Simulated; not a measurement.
# TiIn4: from a guess to a relaxed structure, part 2 of 3

The task: take a trial cell of TiIn4 to zero force and stress.

DFT PBE, scalar-relativistic, plane waves, PAW.

**3. Rough relaxation on the coarse mesh**

input.yaml: that of step 2 with these lines changed.

```diff
@@ -24 +24,6 @@
   eigenvalues: true
+relax:
+  adjacent_minimum: "off"
+  f_tol: 0.04
+  max_steps: 70
+  cell: { stress_tol: 0.4 }
```

Run with:

```console
dft run input.yaml --threads 1 --pin off --max-ram 2560MiB --backend cpu --events-out ev --progress --plain --runs-dir out
```

Output:

```text
Warning: RAYON_NUM_THREADS=1 ignored (pool sized by the plan → 1); use --threads N
Engine: dft, aarch64-unknown-linux-gnu
Pseudopotentials: kind: paw
Pseudopotential: Ti, paw, valence charge 12, recommended cutoff 420 eV (normal), Ti.paw
Pseudopotential: In, paw, valence charge 13, recommended cutoff 420 eV (normal), In.paw
Functional definition: PBE
  parameter kappa = 0.804
  parameter beta = 0.06672455060314922
  exchange = pbe_x(kappa = kappa, mu = beta*pi^2/3)
  correlation = pbe_c(beta = beta)
Crystal: 5 atoms, lattice volume = 149.649 Å³
Basis set: ecut = 420 eV, 2899 PW (Γ), exchange–correlation on 80×80×80 points (8 copies of the dense FFT grid, shifted against one another)
Bands: 39, of which v1, the nominal top of the filled ones, is band 32 counted from 1 (31 counted from 0)
Symmetry: 24 space group operations
Space group: I-43m (ITA 217), of the structure as read, at distance tolerance 5.3e-5 Å
k-points: 8 of 64 (time reversal used)
Non-local potential: Ti, projectors of the file, l = 0: 3, l = 1: 2, l = 2: 3, l = 3: 1
Non-local potential: In, projectors of the file, l = 0: 2, l = 1: 2, l = 2: 2, l = 3: 2
PAW form: soft (Blöchl's): semilocal exchange-correlation on the pseudo side does not see the compensation charge
PAW one-centre angular grid: Ti, 590 points (default); XC on 64 Gauss nodes
PAW one-centre angular grid: In, 590 points (default); XC on 64 Gauss nodes
Initial density: superposition of atomic densities (neutral atoms: chi_scale 0, normalization atom), corrected by the library's trained network
Initial wavefunctions: pseudopotential atomic-orbital guess
Functional: x = pbe(κ = 0.804, μ = 0.2195149727645171), c = pbe(β = 0.06672455060314922)
SCF iter   1: F=—  HF=-24874.357568 eV  |F-HF|=—  |Δ(HF+E_count)|=         —  Δρ=2.27e-2  dr2=1.99e0  ethr=1.77e-3  ⟨swp⟩=6.9  Hψ=1348  notcnv=0
preconditioner: auto → LDOS  [metal: Δε(μ)=0.015 eV  Ē_g=13.735 eV  σ=0.100 eV  W_gap=0.09  n_scr=42 (ndim 8)  ℏωp=22.7 eV  f_vac=0.079  D(μ)=16.46/eV (n_scr^D=224)  β→1.0]
SCF iter   2: F=—  HF=-24874.204399 eV  |F-HF|=—  |Δ(HF+E_count)|=   1.53e-1  Δρ=1.57e-2  dr2=5.54e-1  ethr=1.77e-3  ⟨swp⟩=3.0  Hψ=644  notcnv=0  defer=12
SCF iter   3: F=—  HF=-24874.199381 eV  |F-HF|=—  |Δ(HF+E_count)|=   5.02e-3  Δρ=1.19e-2  dr2=5.40e-1  ethr=8.66e-4  ⟨swp⟩=2.0  Hψ=568  notcnv=0  defer=12
SCF iter   4: F=—  HF=-24874.145377 eV  |F-HF|=—  |Δ(HF+E_count)|=   5.40e-2  Δρ=6.94e-3  dr2=1.19e-1  ethr=8.44e-4  ⟨swp⟩=2.6  Hψ=496  notcnv=0  defer=12
SCF iter   5: F=—  HF=-24874.135693 eV  |F-HF|=—  |Δ(HF+E_count)|=   9.68e-3  Δρ=1.55e-3  dr2=5.09e-3  ethr=1.85e-4  ⟨swp⟩=2.0  Hψ=362  notcnv=0  defer=12
SCF iter   6: F=—  HF=-24874.136192 eV  |F-HF|=—  |Δ(HF+E_count)|=   4.99e-4  Δρ=8.69e-4  dr2=9.66e-4  ethr=7.96e-6  ⟨swp⟩=2.0  Hψ=536  notcnv=0  defer=12
SCF iter   7: F=—  HF=-24874.136043 eV  |F-HF|=—  |Δ(HF+E_count)|=   1.48e-4  Δρ=1.29e-4  dr2=2.11e-5  ethr=1.51e-6  ⟨swp⟩=2.0  Hψ=523  notcnv=0  defer=12
SCF iter   8: F=—  HF=-24874.136082 eV  |F-HF|=—  |Δ(HF+E_count)|=   3.88e-5  Δρ=3.86e-5  dr2=2.38e-6  ethr=3.30e-8  ⟨swp⟩=2.0  Hψ=533  notcnv=0  defer=12
SCF iter   9: F=—  HF=-24874.136085 eV  |F-HF|=—  |Δ(HF+E_count)|=   2.67e-6  Δρ=1.97e-5  dr2=9.27e-7  ethr=3.71e-9  ⟨swp⟩=2.0  Hψ=562  notcnv=0  defer=12
SCF iter  10: F=-24874.136085 eV  HF=-24874.136085 eV  |F-HF|=7.13e-9  |Δ(HF+E_count)|=   4.41e-8  Δρ=4.49e-6  dr2=3.84e-8  ethr=1.56e-10  ⟨swp⟩=8.8  Hψ=1369  notcnv=0
SCF 1 converged in 10 iterations: F = -24874.136085 eV  dr2 = 3.84e-8
relax step   1: F+E_penalty+E_count = -24874.13608471 eV  Δ(F+E_penalty+E_count) = +0.000e0 eV  max|allowed force component| = 8.357e0 eV/Å  Δτ_max = 0.0000 Å  P = +36.120 GPa  Ω = 149.649 Å³  (10 SCF iters, dr2 threshold 1.00e-7 eV, accepted)
Crystal: 5 atoms, lattice volume = 156.370 Å³
Basis set: ecut = 420 eV, 3055 PW (Γ), exchange–correlation on 80×80×80 points (8 copies of the dense FFT grid, shifted against one another)
Initial density: handed on by an earlier stage of this run
Initial wavefunctions: those handed on with the density
SCF iter   1: F=—  HF=-24884.672828 eV  |F-HF|=—  |Δ(HF+E_count)|=         —  Δρ=5.61e-2  dr2=1.10e1  ethr=3.10e-3  ⟨swp⟩=7.1  Hψ=1244  notcnv=0  defer=1
preconditioner: auto → LDOS  [metal: Δε(μ)=0.036 eV  Ē_g=13.853 eV  σ=0.100 eV  W_gap=0.20  n_scr=42 (ndim 8)  ℏωp=22.2 eV  f_vac=0.050  D(μ)=13.47/eV (n_scr^D=176)  β→1.0]
SCF iter   2: F=—  HF=-24883.708826 eV  |F-HF|=—  |Δ(HF+E_count)|=   9.64e-1  Δρ=3.04e-2  dr2=3.44e0  ethr=3.10e-3  ⟨swp⟩=2.9  Hψ=694  notcnv=0  defer=11
SCF iter   3: F=—  HF=-24883.632532 eV  |F-HF|=—  |Δ(HF+E_count)|=   7.63e-2  Δρ=2.72e-2  dr2=2.50e0  ethr=3.10e-3  ⟨swp⟩=3.0  Hψ=595  notcnv=0  defer=11
SCF iter   4: F=—  HF=-24883.356682 eV  |F-HF|=—  |Δ(HF+E_count)|=   2.76e-1  Δρ=4.50e-3  dr2=2.86e-2  ethr=3.10e-3  ⟨swp⟩=3.0  Hψ=453  notcnv=0  defer=10
SCF iter   5: F=—  HF=-24883.372093 eV  |F-HF|=—  |Δ(HF+E_count)|=   1.54e-2  Δρ=1.36e-3  dr2=2.41e-3  ethr=4.48e-5  ⟨swp⟩=2.0  Hψ=604  notcnv=0  defer=10
SCF iter   6: F=—  HF=-24883.373461 eV  |F-HF|=—  |Δ(HF+E_count)|=   1.37e-3  Δρ=8.79e-4  dr2=1.70e-3  ethr=3.76e-6  ⟨swp⟩=2.0  Hψ=563  notcnv=0  defer=10
SCF iter   7: F=—  HF=-24883.373352 eV  |F-HF|=—  |Δ(HF+E_count)|=   1.09e-4  Δρ=2.21e-4  dr2=7.50e-5  ethr=2.65e-6  ⟨swp⟩=2.0  Hψ=550  notcnv=0  defer=10
SCF iter   8: F=—  HF=-24883.373335 eV  |F-HF|=—  |Δ(HF+E_count)|=   1.76e-5  Δρ=8.46e-5  dr2=9.55e-6  ethr=1.17e-7  ⟨swp⟩=2.0  Hψ=527  notcnv=0  defer=10
SCF iter   9: F=—  HF=-24883.373335 eV  |F-HF|=—  |Δ(HF+E_count)|=   6.72e-7  Δρ=3.71e-5  dr2=1.99e-6  ethr=1.49e-8  ⟨swp⟩=2.0  Hψ=523  notcnv=0  defer=10
SCF iter  10: F=-24883.373335 eV  HF=-24883.373335 eV  |F-HF|=2.07e-8  |Δ(HF+E_count)|=   1.10e-7  Δρ=3.90e-6  dr2=1.77e-8  ethr=7.81e-10  ⟨swp⟩=11.6  Hψ=1394  notcnv=0
SCF 2 converged in 10 iterations: F = -24883.373335 eV  dr2 = 1.77e-8
relax step   2: F+E_penalty+E_count = -24883.37333510 eV  Δ(F+E_penalty+E_count) = -9.237e0 eV  max|allowed force component| = 4.154e0 eV/Å  Δτ_max = 0.1950 Å  P = +15.378 GPa  Ω = 156.370 Å³  energy of the carried Pulay correction = -3.505e-3 eV  (10 SCF iters, dr2 threshold 5.00e-7 eV, accepted)
Crystal: 5 atoms, lattice volume = 154.311 Å³
Basis set: ecut = 420 eV, 3043 PW (Γ), exchange–correlation on 80×80×80 points (8 copies of the dense FFT grid, shifted against one another)
SCF iter   1: F=—  HF=-24887.933888 eV  |F-HF|=—  |Δ(HF+E_count)|=         —  Δρ=3.28e-2  dr2=3.54e0  ethr=3.10e-3  ⟨swp⟩=7.0  Hψ=1251  notcnv=0
preconditioner: auto → LDOS  [metal: Δε(μ)=0.034 eV  Ē_g=13.427 eV  σ=0.100 eV  W_gap=0.19  n_scr=42 (ndim 8)  ℏωp=22.4 eV  f_vac=0.024  D(μ)=8.48/eV (n_scr^D=78)  β→1.0]
SCF iter   2: F=—  HF=-24887.596618 eV  |F-HF|=—  |Δ(HF+E_count)|=   3.37e-1  Δρ=1.28e-2  dr2=6.72e-1  ethr=3.10e-3  ⟨swp⟩=2.9  Hψ=439  notcnv=0  defer=11
SCF iter   3: F=—  HF=-24887.568765 eV  |F-HF|=—  |Δ(HF+E_count)|=   2.79e-2  Δρ=9.66e-3  dr2=2.12e-1  ethr=1.05e-3  ⟨swp⟩=2.0  Hψ=344  notcnv=0  defer=11
SCF iter   4: F=—  HF=-24887.541175 eV  |F-HF|=—  |Δ(HF+E_count)|=   2.76e-2  Δρ=1.68e-3  dr2=5.05e-3  ethr=3.31e-4  ⟨swp⟩=2.9  Hψ=599  notcnv=0  defer=11
SCF iter   5: F=—  HF=-24887.541087 eV  |F-HF|=—  |Δ(HF+E_count)|=   8.77e-5  Δρ=3.09e-4  dr2=1.59e-4  ethr=7.89e-6  ⟨swp⟩=3.0  Hψ=595  notcnv=0  defer=11
SCF iter   6: F=—  HF=-24887.541113 eV  |F-HF|=—  |Δ(HF+E_count)|=   2.58e-5  Δρ=1.44e-4  dr2=3.73e-5  ethr=2.48e-7  ⟨swp⟩=2.0  Hψ=562  notcnv=0  defer=11
SCF iter   7: F=—  HF=-24887.541112 eV  |F-HF|=—  |Δ(HF+E_count)|=   1.62e-6  Δρ=4.06e-5  dr2=4.41e-6  ethr=5.83e-8  ⟨swp⟩=2.5  Hψ=479  notcnv=0  defer=11
SCF iter   8: F=-24887.541112 eV  HF=-24887.541112 eV  |F-HF|=3.91e-8  |Δ(HF+E_count)|=   3.93e-7  Δρ=7.87e-6  dr2=1.32e-7  ethr=7.81e-10  ⟨swp⟩=9.5  Hψ=1251  notcnv=0
SCF 3 converged in 8 iterations: F = -24887.541112 eV  dr2 = 1.32e-7
relax step   3: F+E_penalty+E_count = -24887.54111191 eV  Δ(F+E_penalty+E_count) = -4.168e0 eV  max|allowed force component| = 2.189e0 eV/Å  Δτ_max = 0.1985 Å  P = +5.929 GPa  Ω = 154.311 Å³  energy of the carried Pulay correction = -2.448e-3 eV  (8 SCF iters, dr2 threshold 5.00e-7 eV, accepted)
Crystal: 5 atoms, lattice volume = 147.420 Å³
iter 1 solved again at ethr=1.97e-3 eV; its pass at ethr=3.10e-3 eV (dr2=1.26e0 eV) is discarded
SCF iter   1: F=—  HF=-24889.729975 eV  |F-HF|=—  |Δ(HF+E_count)|=         —  Δρ=2.09e-2  dr2=1.26e0  ethr=1.97e-3  ⟨swp⟩=1.0  Hψ=1793  notcnv=0
preconditioner: auto → LDOS  [metal: Δε(μ)=0.044 eV  Ē_g=13.182 eV  σ=0.100 eV  W_gap=0.24  n_scr=42 (ndim 8)  ℏωp=22.9 eV  f_vac=0.011  D(μ)=6.60/eV (n_scr^D=54)  β→1.0]
SCF iter   2: F=—  HF=-24889.616279 eV  |F-HF|=—  |Δ(HF+E_count)|=   1.14e-1  Δρ=4.63e-3  dr2=7.46e-2  ethr=1.97e-3  ⟨swp⟩=2.6  Hψ=385  notcnv=0
SCF iter   3: F=—  HF=-24889.618000 eV  |F-HF|=—  |Δ(HF+E_count)|=   1.72e-3  Δρ=4.51e-3  dr2=3.84e-2  ethr=1.17e-4  ⟨swp⟩=2.0  Hψ=630  notcnv=0  defer=2
SCF iter   4: F=—  HF=-24889.611970 eV  |F-HF|=—  |Δ(HF+E_count)|=   6.03e-3  Δρ=6.77e-4  dr2=5.89e-4  ethr=6.00e-5  ⟨swp⟩=2.0  Hψ=613  notcnv=0  defer=2
SCF iter   5: F=—  HF=-24889.611938 eV  |F-HF|=—  |Δ(HF+E_count)|=   3.22e-5  Δρ=2.39e-4  dr2=1.36e-4  ethr=9.21e-7  ⟨swp⟩=2.0  Hψ=542  notcnv=0  defer=2
SCF iter   6: F=—  HF=-24889.611932 eV  |F-HF|=—  |Δ(HF+E_count)|=   6.42e-6  Δρ=4.89e-5  dr2=3.68e-6  ethr=2.12e-7  ⟨swp⟩=2.9  Hψ=555  notcnv=0  defer=2
SCF iter   7: F=-24889.611934 eV  HF=-24889.611934 eV  |F-HF|=7.35e-8  |Δ(HF+E_count)|=   2.24e-6  Δρ=1.17e-5  dr2=1.96e-7  ethr=7.81e-10  ⟨swp⟩=7.8  Hψ=1373  notcnv=0
SCF 4 converged in 7 iterations: F = -24889.611934 eV  dr2 = 1.96e-7
relax step   4: F+E_penalty+E_count = -24889.61193406 eV  Δ(F+E_penalty+E_count) = -2.071e0 eV  max|allowed force component| = 1.176e0 eV/Å  Δτ_max = 0.1943 Å  P = +1.675 GPa  Ω = 147.420 Å³  energy of the carried Pulay correction = +1.197e-3 eV  (7 SCF iters, dr2 threshold 5.00e-7 eV, accepted)
Crystal: 5 atoms, lattice volume = 137.485 Å³
Basis set: ecut = 420 eV, 2731 PW (Γ), exchange–correlation on 80×80×80 points (8 copies of the dense FFT grid, shifted against one another)
iter 1 solved again at ethr=2.38e-4 eV; its pass at ethr=3.10e-3 eV (dr2=1.53e-1 eV) is discarded
SCF iter   1: F=—  HF=-24890.659890 eV  |F-HF|=—  |Δ(HF+E_count)|=         —  Δρ=1.04e-2  dr2=1.55e-1  ethr=2.38e-4  ⟨swp⟩=1.0  Hψ=1656  notcnv=0
preconditioner: auto → Kerker (q_TF=auto, 2.402 Å⁻¹)  [metal: Δε(μ)=0.074 eV  Ē_g=13.101 eV  σ=0.100 eV  W_gap=0.39  n_scr=42 (ndim 8)  ℏωp=23.7 eV  f_vac=0.004  D(μ)=5.78/eV (n_scr^D=54)]
SCF iter   2: F=—  HF=-24890.651310 eV  |F-HF|=—  |Δ(HF+E_count)|=   8.58e-3  Δρ=6.03e-3  dr2=5.14e-2  ethr=2.38e-4  ⟨swp⟩=2.0  Hψ=351  notcnv=0
SCF iter   3: F=—  HF=-24890.647160 eV  |F-HF|=—  |Δ(HF+E_count)|=   4.15e-3  Δρ=6.48e-4  dr2=6.89e-4  ethr=8.03e-5  ⟨swp⟩=2.0  Hψ=356  notcnv=0
SCF iter   4: F=—  HF=-24890.647289 eV  |F-HF|=—  |Δ(HF+E_count)|=   1.29e-4  Δρ=1.59e-4  dr2=6.37e-5  ethr=1.08e-6  ⟨swp⟩=2.6  Hψ=502  notcnv=0
SCF iter   5: F=—  HF=-24890.647278 eV  |F-HF|=—  |Δ(HF+E_count)|=   1.16e-5  Δρ=5.96e-5  dr2=9.22e-6  ethr=9.95e-8  ⟨swp⟩=2.2  Hψ=422  notcnv=0
SCF iter   6: F=—  HF=-24890.647280 eV  |F-HF|=—  |Δ(HF+E_count)|=   2.35e-6  Δρ=2.25e-5  dr2=1.28e-6  ethr=1.44e-8  ⟨swp⟩=2.8  Hψ=496  notcnv=0
SCF iter   7: F=-24890.647280 eV  HF=-24890.647280 eV  |F-HF|=3.52e-8  |Δ(HF+E_count)|=   4.18e-7  Δρ=8.37e-6  dr2=1.44e-7  ethr=7.81e-10  ⟨swp⟩=6.6  Hψ=1235  notcnv=0
SCF 5 converged in 7 iterations: F = -24890.647280 eV  dr2 = 1.44e-7
relax step   5: F+E_penalty+E_count = -24890.64728041 eV  Δ(F+E_penalty+E_count) = -1.035e0 eV  max|allowed force component| = 4.868e-1 eV/Å  Δτ_max = 0.1948 Å  P = +1.319 GPa  Ω = 137.485 Å³  energy of the carried Pulay correction = +6.761e-3 eV  (7 SCF iters, dr2 threshold 5.00e-7 eV, accepted)
Crystal: 5 atoms, lattice volume = 139.612 Å³
iter 1 solved again at ethr=2.05e-4 eV; its pass at ethr=3.10e-3 eV (dr2=1.31e-1 eV) is discarded
SCF iter   1: F=—  HF=-24890.855248 eV  |F-HF|=—  |Δ(HF+E_count)|=         —  Δρ=7.62e-3  dr2=1.30e-1  ethr=2.05e-4  ⟨swp⟩=1.0  Hψ=1538  notcnv=0
preconditioner: auto → Kerker (q_TF=auto, 2.396 Å⁻¹)  [metal: Δε(μ)=0.090 eV  Ē_g=13.050 eV  σ=0.100 eV  W_gap=0.46  n_scr=42 (ndim 8)  ℏωp=23.5 eV  f_vac=0.009  D(μ)=5.63/eV (n_scr^D=42)]
SCF iter   2: F=—  HF=-24890.848237 eV  |F-HF|=—  |Δ(HF+E_count)|=   7.01e-3  Δρ=4.10e-3  dr2=3.69e-2  ethr=2.03e-4  ⟨swp⟩=1.0  Hψ=312  notcnv=0
SCF iter   3: F=—  HF=-24890.845935 eV  |F-HF|=—  |Δ(HF+E_count)|=   2.30e-3  Δρ=5.18e-4  dr2=2.40e-4  ethr=5.77e-5  ⟨swp⟩=1.5  Hψ=317  notcnv=0
SCF iter   4: F=—  HF=-24890.846065 eV  |F-HF|=—  |Δ(HF+E_count)|=   1.30e-4  Δρ=1.21e-4  dr2=1.59e-5  ethr=3.76e-7  ⟨swp⟩=2.8  Hψ=524  notcnv=0
SCF iter   5: F=—  HF=-24890.846074 eV  |F-HF|=—  |Δ(HF+E_count)|=   9.12e-6  Δρ=3.18e-5  dr2=2.17e-6  ethr=2.48e-8  ⟨swp⟩=2.0  Hψ=531  notcnv=0
SCF iter   6: F=-24890.846076 eV  HF=-24890.846076 eV  |F-HF|=2.55e-7  |Δ(HF+E_count)|=   1.46e-6  Δρ=1.16e-5  dr2=3.22e-7  ethr=7.81e-10  ⟨swp⟩=6.4  Hψ=1250  notcnv=0
SCF 6 converged in 6 iterations: F = -24890.846076 eV  dr2 = 3.22e-7
relax step   6: F+E_penalty+E_count = -24890.84607605 eV  Δ(F+E_penalty+E_count) = -1.988e-1 eV  max|allowed force component| = 5.890e-3 eV/Å  Δτ_max = 0.1228 Å  P = -0.065 GPa  Ω = 139.612 Å³  energy of the carried Pulay correction = +5.538e-3 eV  (6 SCF iters, dr2 threshold 5.00e-7 eV, accepted)
Initial wavefunctions: pseudopotential atomic-orbital guess (no wavefunctions were taken with the density)
iter 1 solved again at ethr=2.76e-8 eV; its pass at ethr=3.10e-3 eV (dr2=1.77e-5 eV) is discarded
SCF iter   1: F=—  HF=-24890.843863 eV  |F-HF|=—  |Δ(HF+E_count)|=         —  Δρ=1.18e-4  dr2=3.70e-6  ethr=2.76e-8  ⟨swp⟩=3.1  Hψ=2033  notcnv=0
preconditioner: auto → Kerker (q_TF=auto, 2.396 Å⁻¹)  [metal: Δε(μ)=0.021 eV  Ē_g=12.982 eV  σ=0.100 eV  W_gap=0.12  n_scr=42 (ndim 8)  ℏωp=23.5 eV  f_vac=0.009  D(μ)=5.87/eV (n_scr^D=54)]
SCF iter   2: F=—  HF=-24890.843876 eV  |F-HF|=—  |Δ(HF+E_count)|=   1.39e-5  Δρ=5.87e-5  dr2=1.07e-6  ethr=5.77e-9  ⟨swp⟩=2.0  Hψ=472  notcnv=0
SCF iter   3: F=—  HF=-24890.843877 eV  |F-HF|=—  |Δ(HF+E_count)|=   8.30e-7  Δρ=1.31e-5  dr2=1.77e-7  ethr=1.67e-9  ⟨swp⟩=3.0  Hψ=575  notcnv=0
SCF iter   4: F=—  HF=-24890.843877 eV  |F-HF|=—  |Δ(HF+E_count)|=   5.21e-8  Δρ=2.86e-6  dr2=2.20e-8  ethr=2.76e-10  ⟨swp⟩=2.9  Hψ=549  notcnv=0
iter 5 did not close the SCF: its close was put off for the readings that it lacked (scf_convergence_deferred on its scf_iter line)
SCF iter   5: F=-24890.843877 eV  HF=-24890.843877 eV  |F-HF|=3.24e-10  |Δ(HF+E_count)|=   1.37e-8  Δρ=5.61e-7  dr2=9.31e-10  ethr=3.44e-11  ⟨swp⟩=2.0  Hψ=375  notcnv=0
SCF iter   6: F=-24890.843877 eV  HF=-24890.843877 eV  |F-HF|=2.91e-11  |Δ(HF+E_count)|=  6.95e-10  Δρ=1.50e-7  dr2=2.23e-11  ethr=1.46e-12  ⟨swp⟩=2.0  Hψ=917  notcnv=0
SCF 7 converged in 6 iterations: F = -24890.843877 eV  dr2 = 2.23e-11
relax step   7: F+E_penalty+E_count = -24890.84387731 eV  Δ(F+E_penalty+E_count) = +2.199e-3 eV  max|allowed force component| = 5.889e-3 eV/Å  Δτ_max = 0.0000 Å  P = -0.122 GPa  Ω = 139.612 Å³  stress off target by 1.22e-1 GPa  SCF on the basis re-selected at this cell (its energy is not comparable with the rows above)  (6 SCF iters)
basis re-selected at this cell: Δ(F+E_penalty+E_count) = +2.199e-3 eV, ΔP = -0.056 GPa vs the last step (what re-selecting the basis moved, of the pressure what is left beyond the Pulay correction that the steps carried, after the strain that the cell walked since its last selection, with what the two solves' SCF thresholds leave and, on support functions, any second-order correction that the steps lacked; it is no measure of the basis error at this ecutwfc). This SCF's stress stands 1.22e-1 GPa from its target on what of the cell is left free (relax.cell.stress_tol is 4.00e-1 GPa) and its largest allowed force component is 5.89e-3 eV/Å (relax.f_tol is 4.00e-2 eV/Å): within both
SCF converged after 6 iterations
Free energy (F): -24890.843877 eV
Harris-Foulkes:  -24890.843877 eV  (|F-HF|=2.91e-11)
Internal energy: -24890.814535 eV  (E = F + TS)
E sigma→0 (E₀):  -24890.829206 eV
Entropy (-TS):   -0.029343 eV (-5.869 meV/atom)
Fermi energy:    8.298095 eV
--- Per-component energies (eV) ---
  E_band       = -379.408360
  E_kinetic    = 1239.457163
  E_local      = -6060.169524  (includes V_loc(G=0)·N_el)
  E_nonlocal   = 1472.710313
  E_hartree    = 2430.516336
  E_xc         = -959.615938
  E_vxc        = -519.805395  (∫ρ·V_xc dr)
  E_paw        = -17659.647413  (= ΣΔE_a)
  E_vpaw       = -1372.634005  (= ΣTr[D̂ρ^β])
  E_aug_tail   = 0.000234  (compensation charges beyond the density's cutoff)
  E_ewald      = -5354.065707
  E_smearing   = -0.029343  (= −TS)
  E_closure    = -0.000000  (closes the sum)
  Σ components = -24890.843877   (vs F -24890.843877, Δ=0.00e0)
--- Forces (eV/Å), atoms counted from 1 ---
  atom   1  Ti    -0.00000000     0.00000000     0.00000000
  atom   2  In    -0.00588941    -0.00588941    -0.00588941
  atom   3  In    -0.00588941     0.00588941     0.00588941
  atom   4  In     0.00588941     0.00588941    -0.00588941
  atom   5  In     0.00588941    -0.00588941     0.00588941
  max |Σ_I F_I| component: 5.20e-18 eV/Å
--- Stress (GPa, compression-positive) ---
       -0.121516       0.000000      -0.000000
        0.000000      -0.121516       0.000000
       -0.000000       0.000000      -0.121516
  P = ⅓ Tr σ = -0.1215 GPa (-1.215 kbar)
--- Band table (eV; the first three rows and the last of 8) ---
  k-point 0: bands = ["-48.1575", "-24.4497", "-24.4497", "-24.4497", "-5.9130", "-5.9130", "-5.8098", "-5.7884", "-5.7884", "-5.7382", "-5.7382", "-5.7382", "-5.6185", "-5.6185", "-5.6185", "-5.6051", "-5.6051", "-5.6051", "-5.4936", "-5.4936", "-5.4936", "-5.3349", "-5.3349", "-5.3349", "0.3301", "5.5059", "5.5059", "5.5059", "7.5538", "7.5538", "7.5538", "8.2381", "8.2381", "8.2381", "9.3141", "9.3141", "11.1094", "11.1094", "11.1094"]
  k-point 1: bands = ["-48.1574", "-24.4514", "-24.4506", "-24.4497", "-5.8834", "-5.8409", "-5.7709", "-5.7598", "-5.7553", "-5.7413", "-5.6947", "-5.6943", "-5.6370", "-5.6326", "-5.6199", "-5.6121", "-5.5958", "-5.5934", "-5.5290", "-5.5082", "-5.5066", "-5.4259", "-5.3792", "-5.3770", "0.7831", "4.1283", "4.9458", "5.1317", "7.0671", "7.5061", "8.0463", "8.2403", "8.2958", "9.5778", "9.6060", "10.0441", "11.2010", "11.2240", "11.5736"]
  k-point 2: bands = ["-48.1573", "-24.4532", "-24.4515", "-24.4498", "-5.8177", "-5.8175", "-5.7145", "-5.7102", "-5.7029", "-5.6772", "-5.6360", "-5.6354", "-5.6336", "-5.6292", "-5.6274", "-5.6255", "-5.6191", "-5.6134", "-5.5664", "-5.5494", "-5.5410", "-5.5368", "-5.4418", "-5.4359", "1.9735", "2.2817", "4.5771", "4.8700", "6.6767", "7.3423", "8.3171", "8.4892", "8.6528", "9.9076", "10.5140", "10.6154", "10.8360", "11.6884", "12.3993"]
  k-point 7: bands = ["-48.1572", "-24.4533", "-24.4533", "-24.4533", "-5.8813", "-5.8813", "-5.8813", "-5.7579", "-5.7579", "-5.7579", "-5.6221", "-5.6221", "-5.6221", "-5.6122", "-5.6122", "-5.6122", "-5.5648", "-5.5648", "-5.5648", "-5.4983", "-5.4983", "-5.4786", "-5.3238", "-5.3238", "3.2547", "3.2547", "3.2547", "4.8698", "5.6289", "5.6289", "7.8382", "7.8382", "7.8382", "9.4521", "10.3121", "10.3121", "12.1869", "12.1869", "12.1869"]
--- Relaxed structure (6 steps of the walk, 6 accepted, 1 SCFs on fresh bases) ---
  F+E_penalty+E_count = -24890.84387731 eV   max|allowed force component| = 5.889e-3 eV/Å   (the final SCF, on the basis selected at the relaxed cell)
  cell:  # Å, volume = 139.6119 Å³
    - [-3.2680409497505893, 3.2680409497505893, 3.2680409497505893]
    - [3.2680409497505893, -3.2680409497505893, 3.2680409497505893]
    - [3.2680409497505893, 3.2680409497505893, -3.2680409497505893]
  atoms:
    - { symbol: Ti, position: [-4.1493749032629535e-18, -3.3194999226103624e-18, -8.2987498065258915e-19] }
    - { symbol: In, position: [0.5002728136235876, 0.5002728136235876, 0.5002728136235876] }
    - { symbol: In, position: [0.49972718637641245, 0.0, 0.0] }
    - { symbol: In, position: [0.0, 0.0, 0.49972718637641245] }
    - { symbol: In, position: [0.0, 0.49972718637641245, 0.0] }
```

Wall time 35 s (1 thread of Arm Neoverse V1, shared host); peak memory 0.37 GiB.

The steps of the relaxation:

```
step  E - E(step 1) (eV/cell)  largest force component (eV/Å)  pressure (GPa)  volume (Å³)
   1                   0.0000                          8.3567           36.12       149.65
   2                  -9.2373                          4.1541           15.38       156.37
   3                 -13.4050                          2.1889            5.93       154.31
   4                 -15.4758                          1.1761            1.68       147.42
   5                 -16.5112                          0.4868            1.32       137.49
   6                 -16.7100                          0.0059           -0.07       139.61
   7                 -16.7078                          0.0059           -0.12       139.61
```

Step 1 is the start. Step 7 repeats the geometry before it on a plane-wave basis chosen anew for that cell, so its energy need not be comparable with the rows above.

Lengths and angles in the start's conventional setting:

|  | before | after | change |
| --- | --- | --- | --- |
| a (Å) | 6.689 | 6.536 | -2.3 % |
| b (Å) | 6.689 | 6.536 | -2.3 % |
| c (Å) | 6.689 | 6.536 | -2.3 % |
| volume (Å³/atom) | 29.93 | 27.92 | -6.7 % |
| shortest distance (Å) | 1.993 | 2.829 | +41.9 % |
| space group (0.01 Å) | I-43m | Im-3m | changed |

Forces and stress were held to the start's 24 operations: a distortion of lower symmetry was not tested.

(Part 2 of 3 ends here.)
